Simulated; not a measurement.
# EuCd2Sb2 (P-3m1): magnetic orders compared

Computed with an electronic-structure code (DFT PBE, scalar-relativistic, plane waves, PAW, unless a step's input says otherwise).

### 1 Starting point

Symmetry: P-3m1, No. 164, trigonal system. Conventional cell: a = 4.783 Å, b = 4.783 Å, c = 7.653 Å, α = 90.00°, β = 90.00°, γ = 120.00°. Eu (site symmetry -3m) is surrounded by 6 Sb at 3.33 Å. Cd (site symmetry 3m) is surrounded by 4 Sb at 2.92 to 3.01 Å. Sb (site symmetry 3m) is surrounded by 4 Cd at 2.92 to 3.01 Å and 3 Eu at 3.33 Å.

As a file:

```xyz
5
Lattice="4.7835 0.0000 0.0000 -2.3917 4.1426 0.0000 0.0000 0.0000 7.6531" Properties=species:S:1:pos:R:3 pbc="T T T"
Eu    0.0000    0.0000    0.0000
Cd    2.3917    1.3809    2.7877
Cd    0.0000    2.7618    4.8655
Sb    2.3917    1.3809    5.7989
Sb    0.0000    2.7618    1.8542
```

This cell comes from an earlier session at PBE: 30.331 Å³/atom at -0.01 GPa, on a 10×10×6 mesh.

### 2 Ferromagnetic, larger cell

Contents of input.yaml:

```yaml
crystal:
  lattice:
    - [4.7834935738, 0.0, 0.0]
    - [-2.3917467869, 4.1426269538, 0.0]
    - [0.0, 0.0, 15.3062505687]
  atoms:
    - { symbol: Eu, position: [0.0, 0.0, 0.0], spin: 7.0 }
    - { symbol: Cd, position: [0.6666666667, 0.3333333333, 0.1821259976] }
    - { symbol: Cd, position: [0.3333333333, 0.6666666667, 0.3178740024] }
    - { symbol: Sb, position: [0.6666666667, 0.3333333333, 0.3788603796] }
    - { symbol: Sb, position: [0.3333333333, 0.6666666667, 0.1211396204] }
    - { symbol: Eu, position: [0.0, 0.0, 0.5], spin: 7.0 }
    - { symbol: Cd, position: [0.6666666667, 0.3333333333, 0.6821259976] }
    - { symbol: Cd, position: [0.3333333333, 0.6666666667, 0.8178740024] }
    - { symbol: Sb, position: [0.6666666667, 0.3333333333, 0.8788603796] }
    - { symbol: Sb, position: [0.3333333333, 0.6666666667, 0.6211396204] }
basis:
  ecutwfc: 420
  ecutrho_ratio: 4
kpoints:
  mp_grid: { grid: [8, 8, 2] }
hamiltonian:
  xc: pbe
scf:
  occupations: { method: gaussian, width: 0.05 }
  lower_state_search: "off"
output:
  forces: true
  stress: true
  eigenvalues: true
  populations: true
magnetization:
  spin_polarized: true
```

The run is started by

```
$ dft run input.yaml --threads 4 --pin off --max-ram 10240MiB --backend cpu --events-out ev --progress --plain --runs-dir out
```

Q: Estimate wall time and peak memory on 4 threads of Arm Neoverse N1, shared host.

About 86 s, with a peak of 1.5 GiB.
